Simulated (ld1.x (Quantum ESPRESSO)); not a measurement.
**A TM potential for tellurium, from input to tests**

Task: generate the file, and judge it by its errors in other configurations, its logarithmic derivatives, its ghosts and its cutoff.

The numbers are computed with ld1.x (Quantum ESPRESSO) 7.5 (PBE, scalar-relativistic, spin-unpolarised reference atom).

### 1 Settings

Typed settings, in words:

```json
{
 "element": "tellurium (Te, Z = 52)",
 "type": "norm-conserving Troullier–Martins (Kleinman–Bylander form)",
 "frozen core": "[Kr]",
 "valence charge": "16",
 "reference configuration": "4d10 5s2 5p4",
 "partial waves": "5s (bound): rc 1.55 bohr; 5p (bound): rc 1.75 bohr; 4d (bound): rc 1.40 bohr",
 "local potential": "the d channel",
 "core correction": "not asked for"
}
```

The outer shells as boxes (Hund's rule for the drawing; the calculation is spin-unpolarised):

```
[Kr] core
4d [↑↓][↑↓][↑↓][↑↓][↑↓]
5s [↑↓]
5p [↑↓][↑ ][↑ ]
```

An earlier all-electron run gives the scale for the radii.

All-electron outer shells of the reference configuration (PBE, scalar-relativistic, ld1.x):

```csv
shell,level (eV),outermost node (bohr),outermost maximum (bohr)
4s,-164.39,0.38,0.70
4p,-114.41,0.38,0.74
4d,-41.65,0.36,0.81
5s,-15.11,0.91,1.80
5p,-5.95,1.00,2.17
```

### 2 Generation

Input file Te.in:

```
 &input
   title='Te', zed=52., rel=1, dft='PBE', iswitch=3,
   config='[Kr] 4d10 5s2 5p4',
   nld=3, rlderiv=1.90, eminld=-5.0, emaxld=5.0, deld=0.02
 /
 &inputp
   pseudotype=2, tm=.true., lloc=2,
   nlcc=.false.,
   file_pseudopw='Te.UPF', file_wfcaegen='ae.wfc', file_wfcncgen='nc.wfc', file_beta='beta', file_chi='chi'
 /
3
5S  1  0   2.00   0.00  1.55  1.55  0.0
5P  2  1   4.00   0.00  1.75  1.75  0.0
4D  3  2  10.00   0.00  1.40  1.40  0.0
 &test
   configts(1)='4d10 5s2 5p4'
 /
```

On the command line:

```console
ld1.x < Te.in > Te.out
```

Output in Te.out (without the banner and most projector matrices):

```text
     Program LD1 v.7.5
     --------------------------- All-electron run ----------------------------

     Te
     scalar relativistic calculation

     atomic number is 52.00
     dft =PBE   lsd =0 sic =0 latt =0  beta=0.20 tr2=1.0E-14
     Exchange-correlation= PBE
                           (   1   4   3   4   0   0   0)
     mesh =1245 r(mesh) =  99.36066 a.u. xmin = -7.00 dx = 0.01250
     1 Ry =  13.60569312 eV, c = 137.03599908

     n l     nl                  e(Ry)          e(Ha)          e(eV)
     1 0     1S 1( 2.00)     -2324.7109     -1162.3555    -31629.3034
     2 0     2S 1( 2.00)      -356.4935      -178.2468     -4850.3414
     2 1     2P 1( 6.00)      -320.0125      -160.0062     -4353.9918
     3 0     3S 1( 2.00)       -70.9437       -35.4718      -965.2379
     3 1     3P 1( 6.00)       -59.0864       -29.5432      -803.9118
     4 0     4S 1( 2.00)       -12.0823        -6.0411      -164.3877
     4 1     4P 1( 6.00)        -8.4089        -4.2045      -114.4091
     3 2     3D 1(10.00)       -41.1631       -20.5816      -560.0531
     4 2     4D 1(10.00)        -3.0615        -1.5307       -41.6533
     5 0     5S 1( 2.00)        -1.1104        -0.5552       -15.1083
     5 1     5P 1( 4.00)        -0.4375        -0.2188        -5.9531

     final scf error:  2.9E-15 reached in  25 iterations

     Etot =  -13588.969734 Ry,   -6794.484867 Ha, -184887.352059 eV

     Ekin =   14238.138353 Ry,    7119.069177 Ha,  193719.741078 eV
     Encl =  -32872.472217 Ry,  -16436.236108 Ha, -447252.769178 eV
     Eh   =    5396.402958 Ry,    2698.201479 Ha,   73421.802621 eV
     Exc  =    -351.038829 Ry,    -175.519414 Ha,   -4776.126579 eV

     normalization and overlap integrals

     s(1S/1S) =  1.000000  <r> =   0.0278  <r2> =    0.0010  r(max) =   0.0178
     s(2S/2S) =  1.000000  <r> =   0.1198  <r2> =    0.0169  r(max) =   0.1014
     s(2P/2P) =  1.000000  <r> =   0.1048  <r2> =    0.0134  r(max) =   0.0810
     s(3S/3S) =  1.000000  <r> =   0.3221  <r2> =    0.1186  r(max) =   0.2934
     s(3P/3P) =  1.000000  <r> =   0.3202  <r2> =    0.1189  r(max) =   0.2861
     s(4S/4S) =  1.000000  <r> =   0.7646  <r2> =    0.6608  r(max) =   0.7038
     s(4P/4P) =  1.000000  <r> =   0.8211  <r2> =    0.7688  r(max) =   0.7399
     s(3D/3D) =  1.000000  <r> =   0.2968  <r2> =    0.1043  r(max) =   0.2372
     s(4D/4D) =  1.000000  <r> =   0.9718  <r2> =    1.1108  r(max) =   0.8076
     s(5S/5S) =  1.000000  <r> =   2.0856  <r2> =    4.9430  r(max) =   1.7972
     s(5P/5P) =  1.000000  <r> =   2.6718  <r2> =    8.2888  r(max) =   2.1679

     ------------------------ End of All-electron run ------------------------

     --------------------- Generating NC pseudopotential ---------------------

      Generating local pot.: lloc=2, matching radius rcloc =   1.4000

      Wfc   5S  rcut= 1.566  Using Troullier-Martins method

      Wfc   5P  rcut= 1.731  Using Troullier-Martins method

     ------------------- End of pseudopotential generation -------------------

     [... the all-electron block is printed once more ...]


     Computing logarithmic derivative in   1.90128
     Computing logarithmic derivative in   1.90128
     Computing the partial wave expansion
     R is outside the sphere for l=    0 j= 0.00
     R is outside the sphere for l=    1 j= 0.00
       no projector for channel:   2

     ---------------------- Testing the pseudopotential ----------------------

     Te
     scalar relativistic calculation

     atomic number is 52.00   valence charge is 16.00
     dft =PBE   lsd =0 sic =0 latt =0  beta=0.20 tr2=1.0E-14
     mesh =1245 r(mesh) =  99.36066 xmin = -7.00 dx = 0.01250

     n l     nl             e AE (Ry)        e PS (Ry)    De AE-PS (Ry)
     3 2     4D   1(10.00)       -3.06146       -3.06147        0.00002
     1 0     5S   1( 2.00)       -1.11044       -1.11044        0.00000
     2 1     5P   1( 4.00)       -0.43754       -0.43754       -0.00001

     eps = 9.7E-15  iter = 17

     Etot =  -13588.969734 Ry,   -6794.484867 Ha, -184887.352059 eV
     Etotps =  -188.531361 Ry,     -94.265680 Ha,   -2565.099836 eV

     Ekin =     127.620151 Ry,      63.810076 Ha,    1736.360617 eV
     Encl =    -461.634906 Ry,    -230.817453 Ha,   -6280.862863 eV
     Ehrt =     159.919451 Ry,      79.959726 Ha,    2175.814975 eV
     Ecxc =     -19.900530 Ry,      -9.950265 Ha,    -270.760507 eV
     Epseu=       5.464473 Ry,       2.732236 Ha,      74.347941 eV

     ---------------------- End of pseudopotential test ----------------------
```

Run time: 1.2 s. Hardware: 1 thread of Neoverse-V2, shared host. (Generation and the later configuration tests together.)

All-electron and pseudo partial waves u(r) = r·R(r), from the program's wave files:

```
r (bohr)    5s AE   5s PS
   0.088  -0.1707  0.0261
   0.175   0.1532  0.0520
   0.262   0.2505  0.0779
   0.350   0.0537  0.1042
   0.438  -0.1957  0.1307
   0.525  -0.3561  0.1576
   0.612  -0.3999  0.1858
   0.700  -0.3444  0.2167
   0.788  -0.2235  0.2515
   0.875  -0.0715  0.2915
   0.962   0.0889  0.3389
   1.050   0.2440  0.3955
   1.138   0.3826  0.4610
   1.225   0.4994  0.5320
   1.312   0.5946  0.6042
   1.400   0.6698  0.6713
   1.487   0.7248  0.7248
   1.575   0.7631  0.7631
   1.662   0.7862  0.7862
   1.750   0.7970  0.7970
   1.838   0.7970  0.7970
   1.925   0.7885  0.7885
   2.012   0.7732  0.7732
   2.100   0.7521  0.7521
   2.188   0.7269  0.7269
   2.275   0.6988  0.6988
```

### 3 Transferability test

Input file Te.test.in:

```
 &input
   title='Te', zed=52., rel=1, dft='PBE', iswitch=2,
   config='[Kr] 4d10 5s2 5p4'
 /
 &test
   file_pseudo='Te.UPF', nconf=8,
   configts(1)='4d10 5s2 5p4',
   configts(2)='4d10 5s2 5p3',
   configts(3)='4d10 5s2 5p2',
   configts(4)='4d10 5s2 5p1',
   configts(5)='4d10 5s1 5p5',
   configts(6)='4d9 5s2 5p4',
   configts(7)='4d9 5s2 5p5',
   configts(8)='4d10 5s2 5p0'
 /
```

On the command line:

```console
ld1.x < Te.test.in > Te.test.out
```

Te.test.out, the pseudopotential blocks:

```text
     ---------------------- Testing the pseudopotential ----------------------

     Te
     scalar relativistic calculation

     atomic number is 52.00   valence charge is 16.00
     dft =PBE   lsd =0 sic =0 latt =0  beta=0.20 tr2=1.0E-14
     mesh =1245 r(mesh) =  99.36066 xmin = -7.00 dx = 0.01250

     n l     nl             e AE (Ry)        e PS (Ry)    De AE-PS (Ry)
     3 2     4D   1(10.00)       -3.06146       -3.06147        0.00002
     1 0     5S   1( 2.00)       -1.11044       -1.11044        0.00000
     2 1     5P   1( 4.00)       -0.43754       -0.43754       -0.00001

     eps = 5.5E-15  iter = 18

     Etot =  -13588.969734 Ry,   -6794.484867 Ha, -184887.352059 eV
     Etotps =  -188.531361 Ry,     -94.265680 Ha,   -2565.099836 eV

     Ekin =     127.620151 Ry,      63.810076 Ha,    1736.360617 eV
     Encl =    -461.634906 Ry,    -230.817453 Ha,   -6280.862863 eV
     Ehrt =     159.919451 Ry,      79.959726 Ha,    2175.814975 eV
     Ecxc =     -19.900530 Ry,      -9.950265 Ha,    -270.760507 eV
     Epseu=       5.464473 Ry,       2.732236 Ha,      74.347941 eV

     ---------------------- End of pseudopotential test ----------------------

     ---------------------- Testing the pseudopotential ----------------------

     Te
     [...]
     n l     nl             e AE (Ry)        e PS (Ry)    De AE-PS (Ry)
     3 2     4D   1(10.00)       -3.72467       -3.72236       -0.00231
     1 0     5S   1( 2.00)       -1.72300       -1.72282       -0.00019
     2 1     5P   1( 3.00)       -1.00564       -1.00555       -0.00009

     eps = 4.7E-15  iter = 28

     Etot =  -13588.254684 Ry,   -6794.127342 Ha, -184877.623306 eV
     Etotps =  -187.816164 Ry,     -93.908082 Ha,   -2555.369084 eV
     dEtot_ae =       0.715050 Ry
     dEtot_ps =       0.715197 Ry,   Delta E=      -0.000147 Ry

     [...]
     ---------------------- End of pseudopotential test ----------------------

     ---------------------- Testing the pseudopotential ----------------------

     Te
     [...]
     n l     nl             e AE (Ry)        e PS (Ry)    De AE-PS (Ry)
     3 2     4D   1(10.00)       -4.48250       -4.47551       -0.00698  !
     1 0     5S   1( 2.00)       -2.40445       -2.40368       -0.00077
     2 1     5P   1( 2.00)       -1.63930       -1.63877       -0.00053

     eps = 5.2E-15  iter = 24

     Etot =  -13586.937253 Ry,   -6793.468626 Ha, -184859.698745 eV
     Etotps =  -186.498652 Ry,     -93.249326 Ha,   -2537.443421 eV
     dEtot_ae =       2.032481 Ry
     dEtot_ps =       2.032709 Ry,   Delta E=      -0.000228 Ry

     [...]
     ---------------------- End of pseudopotential test ----------------------

     ---------------------- Testing the pseudopotential ----------------------

     Te
     [...]
     n l     nl             e AE (Ry)        e PS (Ry)    De AE-PS (Ry)
     3 2     4D   1(10.00)       -5.31680       -5.30206       -0.01474  !
     1 0     5S   1( 2.00)       -3.13782       -3.13556       -0.00226
     2 1     5P   1( 1.00)       -2.32305       -2.32111       -0.00194

     eps = 4.8E-15  iter = 17

     Etot =  -13584.960316 Ry,   -6792.480158 Ha, -184832.801151 eV
     Etotps =  -184.522304 Ry,     -92.261152 Ha,   -2510.553846 eV
     dEtot_ae =       4.009418 Ry
     dEtot_ps =       4.009056 Ry,   Delta E=       0.000361 Ry

     [...]
     ---------------------- End of pseudopotential test ----------------------

     ---------------------- Testing the pseudopotential ----------------------

     Te
     [...]
     n l     nl             e AE (Ry)        e PS (Ry)    De AE-PS (Ry)
     3 2     4D   1(10.00)       -3.16026       -3.16257        0.00231
     1 0     5S   1( 1.00)       -1.16552       -1.16543       -0.00009
     2 1     5P   1( 5.00)       -0.47804       -0.47797       -0.00006

     eps = 9.2E-15  iter = 19

     Etot =  -13588.289507 Ry,   -6794.144754 Ha, -184878.097105 eV
     Etotps =  -187.851099 Ry,     -93.925549 Ha,   -2555.844402 eV
     dEtot_ae =       0.680227 Ry
     dEtot_ps =       0.680262 Ry,   Delta E=      -0.000035 Ry

     [...]
     ---------------------- End of pseudopotential test ----------------------

     ---------------------- Testing the pseudopotential ----------------------

     Te
     [...]
     n l     nl             e AE (Ry)        e PS (Ry)    De AE-PS (Ry)
     3 2     4D   1( 9.00)       -4.20658       -4.24267        0.03609  !
     1 0     5S   1( 2.00)       -1.88482       -1.88532        0.00050
     2 1     5P   1( 4.00)       -1.11336       -1.10933       -0.00403

     eps = 1.1E-15  iter = 19

     Etot =  -13585.349634 Ry,   -6792.674817 Ha, -184838.098092 eV
     Etotps =  -184.892217 Ry,     -92.446108 Ha,   -2515.586763 eV
     dEtot_ae =       3.620100 Ry
     dEtot_ps =       3.639144 Ry,   Delta E=      -0.019044 Ry

     [...]
     ---------------------- End of pseudopotential test ----------------------

     ---------------------- Testing the pseudopotential ----------------------

     Te
     [...]
     n l     nl             e AE (Ry)        e PS (Ry)    De AE-PS (Ry)
     3 2     4D   1( 9.00)       -3.51714       -3.55890        0.04176  !
     1 0     5S   1( 2.00)       -1.24575       -1.24792        0.00217
     2 1     5P   1( 5.00)       -0.51555       -0.51360       -0.00195

     eps = 2.9E-15  iter = 26

     Etot =  -13586.157940 Ry,   -6793.078970 Ha, -184849.095647 eV
     Etotps =  -185.697787 Ry,     -92.848894 Ha,   -2526.547104 eV
     dEtot_ae =       2.811794 Ry
     dEtot_ps =       2.833574 Ry,   Delta E=      -0.021779 Ry

     [...]
     ---------------------- End of pseudopotential test ----------------------

     ---------------------- Testing the pseudopotential ----------------------

     Te
     [...]
     n l     nl             e AE (Ry)        e PS (Ry)    De AE-PS (Ry)
     3 2     4D   1(10.00)       -6.21646       -6.18991       -0.02655  !
     1 0     5S   1( 2.00)       -3.91293       -3.90717       -0.00575  !
     2 1     5P   1( 0.00)       -3.04765       -3.04207       -0.00557  !

     eps = 6.0E-15  iter = 22

     Etot =  -13582.278844 Ry,   -6791.139422 Ha, -184796.317860 eV
     Etotps =  -181.843610 Ry,     -90.921805 Ha,   -2474.108353 eV
     dEtot_ae =       6.690890 Ry
     dEtot_ps =       6.687751 Ry,   Delta E=       0.003140 Ry

     [...]
     ---------------------- End of pseudopotential test ----------------------
```

Excitation and ionisation energies from 4d10 5s2 5p4, with the error of the potential.

| valence configuration | charge | ΔE all-electron (eV) | error AE − PS (meV) |
| --- | --- | --- | --- |
| 4d10 5s2 5p3 | +1 | 9.729 | -2.0 |
| 4d10 5s2 5p2 | +2 | 27.653 | -3.1 |
| 4d10 5s2 5p1 | +3 | 54.551 | +4.9 |
| 4d10 5s1 5p5 | 0 | 9.255 | -0.5 |
| 4d9 5s2 5p4 | +1 | 49.254 | -259 |
| 4d9 5s2 5p5 | 0 | 38.256 | -296 |
| 4d10 5s2 5p0 | +4 | 91.034 | +43 |

### 4 Scattering by logarithmic derivatives

Taken from the files of the generation run. The phase is arctan(r·u′/u) with u = r·R, unwrapped, with energies in Ry. A pole is an energy at which the radial function vanishes at the test radius. The pseudo phase is shifted by a multiple of π to meet the all-electron one at the reference energy. Levels narrower than the energy grid can be missing from the poles. The last column is the largest difference on the grid between −1 and +1 Ry.

| channel | radius (bohr) | reference (Ry) | poles AE | poles PS | window around the reference with phases within 0.05 rad (Ry) | largest difference near zero (rad) |
| --- | --- | --- | --- | --- | --- | --- |
| s | 1.90 | -1.11 | 3.46 | 2.68 | below 2.9 | 0.018 |
| p | 1.90 | -0.44 | none | -4.55 | above -4.2 | 0.005 |
| d | 1.90 | -3.06 | -2.73 | -2.73 | below 2.6 | 0.007 |

Phases (rad) along the scan:

```
E (Ry)    s AE    s PS    d AE    d PS
 -5.00   1.248   1.242   1.282   1.282
 -4.48   1.214   1.208   1.236   1.236
 -3.96   1.168   1.162   1.132   1.132
 -3.44   1.104   1.097   0.546   0.546
 -2.92   1.008   1.001  -1.447  -1.447
 -2.40   0.851   0.844  -1.672  -1.671
 -1.88   0.567   0.562  -1.749  -1.748
 -1.36   0.058   0.056  -1.799  -1.798
 -0.84  -0.558  -0.560  -1.843  -1.841
 -0.32  -0.968  -0.974  -1.889  -1.887
  0.20  -1.189  -1.200  -1.944  -1.941
  0.72  -1.317  -1.333  -2.016  -2.011
  1.24  -1.399  -1.420  -2.118  -2.109
  1.76  -1.457  -1.484  -2.278  -2.261
  2.28  -1.501  -1.535  -2.550  -2.517
  2.80  -1.535  -1.581  -3.010  -2.952
  3.32  -1.564  -1.627  -3.577  -3.513
  3.84  -1.589  -1.679  -3.992  -3.948
  4.36  -1.611  -1.752  -4.232  -4.204
  4.88  -1.633  -1.886  -4.374  -4.355
```

### 5 Cutoff and ghost test in a Bessel basis

This step uses the generator's waves and projectors in a separate script. Basis: spherical Bessel functions vanishing at 20 bohr, q² up to the cutoff; potential fixed at the reference.

All-electron valence levels (Ry): 5s -1.1104, 5p -0.4375, 4d -3.0615. The lowest levels of each channel (Ry) by cutoff; the last column sums, over occupied levels, occupation times the distance from the level at 400 Ry. A positive value at high cutoff is not a bound level.

```
cutoff (Ry)      s #1     s #2     p #1     p #2     d #1    f #1  Σ f·Δε (mRy)
          8   -1.0660  -0.2006  -0.4221   0.0258  -0.1151  0.1128       29614.4
         15   -5.2050  -1.0610  -0.4406   0.0252  -0.6115  0.1128       24610.9
         21   -9.5458  -1.0896  -0.4517   0.0249  -1.2309  0.1128       18404.4
         35  -13.0982  -1.1077  -3.1265  -0.4363  -2.2405  0.1128        8219.8
         45  -13.7417  -1.1081  -4.0800  -0.4369  -2.6752  0.1128        3870.3
         60  -13.9405  -1.1096  -4.4714  -0.4372  -2.9720  0.1128         897.6
         80  -13.9616  -1.1100  -4.5902  -0.4374  -3.0508  0.1128         108.4
        100  -13.9629  -1.1103  -4.6055  -0.4375  -3.0609  0.1128           6.0
        110  -13.9630  -1.1103  -4.6058  -0.4375  -3.0612  0.1128           3.1
        140  -13.9650  -1.1104  -4.6070  -0.4375  -3.0613  0.1128           2.0
        160  -13.9658  -1.1104  -4.6079  -0.4375  -3.0614  0.1128           0.8
        200  -13.9659  -1.1104  -4.6081  -0.4375  -3.0615  0.1128           0.1
        400  -13.9660  -1.1104  -4.6081  -0.4375  -3.0615  0.1128           0.0
```

The sum stays within 10 mRy from 100 Ry and within 1 mRy from 160 Ry. The sum leaves out empty levels, which can need more. Ghost test: ghost states, bound below the all-electron valence or empty levels of the same l: s at -190.0 eV, p at -62.7 eV.

### 6 What came out

| quantity | value |
| --- | --- |
| cutoffs for 10 and 1 mRy, occupied levels | 100 Ry and 160 Ry |
| bound ghosts | s at -190.02 eV, p at -62.70 eV |
| largest test error (AE − PS) | -296 meV, for 4d9 5s2 5p5 |
| largest phase difference near zero energy, channels read | 0.018 rad |

What this shows: A bound ghost (s, p) makes it unfit for use: electrons can fall into a state that the atom doesn't have. By total energies transferability is poor: the largest error is 296 meV on 38.3 eV, for 4d9 5s2 5p5. It counts as hard, with 100 Ry needed at the looser tolerance. The slowest occupied level is 4d: taken alone it needs 100 Ry to come within 1 mRy, against 60 Ry for 5s. Near zero energy the phases of the channels with partial waves agree within 0.018 rad. The pseudo curves have a pole with no partner nearby in the atom's: p at -4.55 Ry.
